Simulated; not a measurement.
Working through vertical energies of changing the electron count of C₂H₇BGeO, SMILES BO[C](=C)[GeH3]

With the program through its Python package.

Typed at the interpreter:
```pycon
>>> import dft as az
>>> def energy(molecule, charge=0, unpaired=0):
...     calc = (
...         molecule.calculation()
...         .basis(gaussian="def2-SVPD")
...         .functional("PBE")
...     )
...     if charge:
...         calc = calc.charge(charge)
...     if unpaired:
...         calc = calc.spin("collinear", total=unpaired)
...     report = calc.run().report
...     if report["published_state_doubts"]:
...         print("  doubts:", report["published_state_doubts"])
...     return report["free_energy_ev"]
...
>>> geometry_ang = [
...     ("B", (-1.0855, 1.788, -0.4893)),
...     ("O", (-1.0399, 0.8141, 0.5846)),
...     ("C", (-0.2032, -0.2837, 0.5748)),
...     ("C", (-0.1212, -1.0984, 1.6273)),
...     ("Ge", (1.0618, -0.6663, -0.8777)),
...     ("H", (-1.9029, 2.7389, -0.3973)),
...     ("H", (-0.4345, 1.7755, -1.4657)),
...     ("H", (-0.8334, -0.9094, 2.4492)),
...     ("H", (0.4601, -1.9555, 1.717)),
...     ("H", (2.0352, 0.5369, -1.0035)),
...     ("H", (0.25, -0.8598, -2.1513)),
...     ("H", (1.8905, -1.9354, -0.5342)),
... ]
>>> system = az.Crystal.molecule()
>>> for symbol, xyz in geometry_ang:
...     system = system.atom(symbol, xyz)
...
>>> parent = energy(system, 0, 0)

>>> cation = energy(system, 1, 1)
>>> print(f"E(N)   = {parent:.5f} eV")
E(N)   = -61403.37246 eV
>>> print(f"E(N-1) = {cation:.5f} eV  (1 unpaired)")
E(N-1) = -61393.99387 eV  (1 unpaired)
>>> print(f"vertical ionisation energy {cation - parent:.3f} eV")
vertical ionisation energy 9.379 eV
>>> anion = energy(system, -1, 1)
>>> print(f"E(N+1) = {anion:.5f} eV  (1 unpaired)")
E(N+1) = -61403.17000 eV  (1 unpaired)
>>> print(f"vertical electron affinity {parent - anion:.3f} eV" + ("" if anion < parent else " (unbound in this basis)"))
vertical electron affinity -0.202 eV (unbound in this basis)
>>> print(f"fundamental gap IP - EA = {cation + anion - 2 * parent:.3f} eV")
fundamental gap IP - EA = 9.581 eV
```

At this unrelaxed geometry removing an electron costs 9.38 eV and an added one is unbound in this basis (by 0.20 eV).

Caveats:
- Total energies depend on the basis set; only differences at equal settings carry meaning.
- The geometry is a force-field or estimated start, not a minimum of this method, and the basis set is short of its limit. All parts are taken at fixed geometry, without zero-point energy. At an unrelaxed start these energies can be a whole eV from those at the minimum, and a small affinity can change sign.
- A negative electron affinity means that the anion is unbound here; its size hangs on the basis and tends to about zero as the basis grows, and so does its part in any gap built on it.
- Run time: 62 s on 1 thread of Arm Neoverse V1 (shared host), peak memory 0.43 GiB.

(Lines on the test bed's own set-up are left out of the output.)
